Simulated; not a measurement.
# WNH2+ (quintet): inputs that go wrong

2 inputs are run for WNH2+ (quintet) as typed; the log has to tell whether the result can be used and what must change.

Program: an electronic-structure code, Gaussian basis. Level of theory: the settings change from run to run. These are calculated values, not measurements.

30 further runs of the same task are left out: 8 for a known fault of the program, 9 that didn't finish, 13 set aside as unsound or not needed. Runs told in other sessions of the task aren't counted.

## 1. The system

The geometry is a PBE0/def2-TZVP stationary point (not a proven minimum) of the parent state, kept for this charge and spin. No spin-orbit coupling is included. Elements past krypton take def2 core potentials.

4 atoms, charge 1, spin multiplicity 5.

Atoms are counted from 1 here; the program's logs count them from 0.

Bond lengths: W1–N2 1.963 Å, N2–H3 1.010 Å, N2–H4 1.010 Å. Angles: W1–N2–H3 124.3°, W1–N2–H4 124.3°, H3–N2–H4 111.3°.

Coordinates:

```xyz
4

W     0.00000    0.00000    0.16307
N     0.00000    0.00000   -1.79943
H     0.00000    0.83375   -2.36903
H     0.00000   -0.83375   -2.36903
```

## 2. Try 1

in.yaml reads:

```yaml
crystal:
  periodic: [false, false, false]
  atoms:
    - {symbol: W, position_ang: [0.000000, 0.000000, 0.163075]}
    - {symbol: N, position_ang: [0.000000, 0.000000, -1.799428]}
    - {symbol: H, position_ang: [0.000000, 0.833754, -2.369029]}
    - {symbol: H, position_ang: [0.000000, -0.833754, -2.369029]}
basis:
  gaussian: {orbitals: def2-SVP}
total_charge: 1
magnetization: {spin_polarized: false, initial_magnetization: 4}
correlation: {active_space: {window: {electrons: 6, orbitals: 6}, states: [{multiplicity: 5, weights: [1, 1]}], root: 5}}
scf: {lower_state_search: full}
```

On the command line:

```console
$ dft run in.yaml --threads 1 --pin off --events-out ev --progress --plain --max-ram 2393MiB
```

The program printed:

```text
Error: the active space averages no state 5, counted from zero
```

It took 0.03 s on 1 thread of AMD EPYC 7R43, shared host.

Diagnosis: The run was refused. The root asked for lies beyond the states averaged. To mend it, average more states or name a lower root.

## 3. Try 2

in.yaml reads:

```yaml
crystal:
  periodic: [false, false, false]
  atoms:
    - {symbol: W, position_ang: [0.000000, 0.000000, 0.163075]}
    - {symbol: N, position_ang: [0.000000, 0.000000, -1.799428]}
    - {symbol: H, position_ang: [0.000000, 0.833754, -2.369029]}
    - {symbol: H, position_ang: [0.000000, -0.833754, -2.369029]}
basis:
  gaussian: {orbitals: def2-SVP}
total_charge: 1
magnetization: {spin_polarized: false, initial_magnetization: 4}
hamiltonian: {pseudopotentials: {relativity: scalar}}
correlation: {method: sc_nevpt2, electrons: outside_noble_gas}
accuracy: high
```

Same command.

The program printed:

```text
Error: this correlation method needs an active space: name one as the reference
```

Run time: 0.03 s. Hardware: 1 thread of AMD EPYC 7R43, shared host.

What is wrong: The run was refused. This method needs an active space and has none. Cure: add an active_space block.

## 4. Summary

```
try                 level    ended                                               cause    time
  1  CASSCF(6,6)/def2-SVP  refused  the root asked for lies beyond the states averaged  0.03 s
  2  'sc_nevpt2'/def2-SVP  refused      this method needs an active space and has none  0.03 s
```

2 refused.
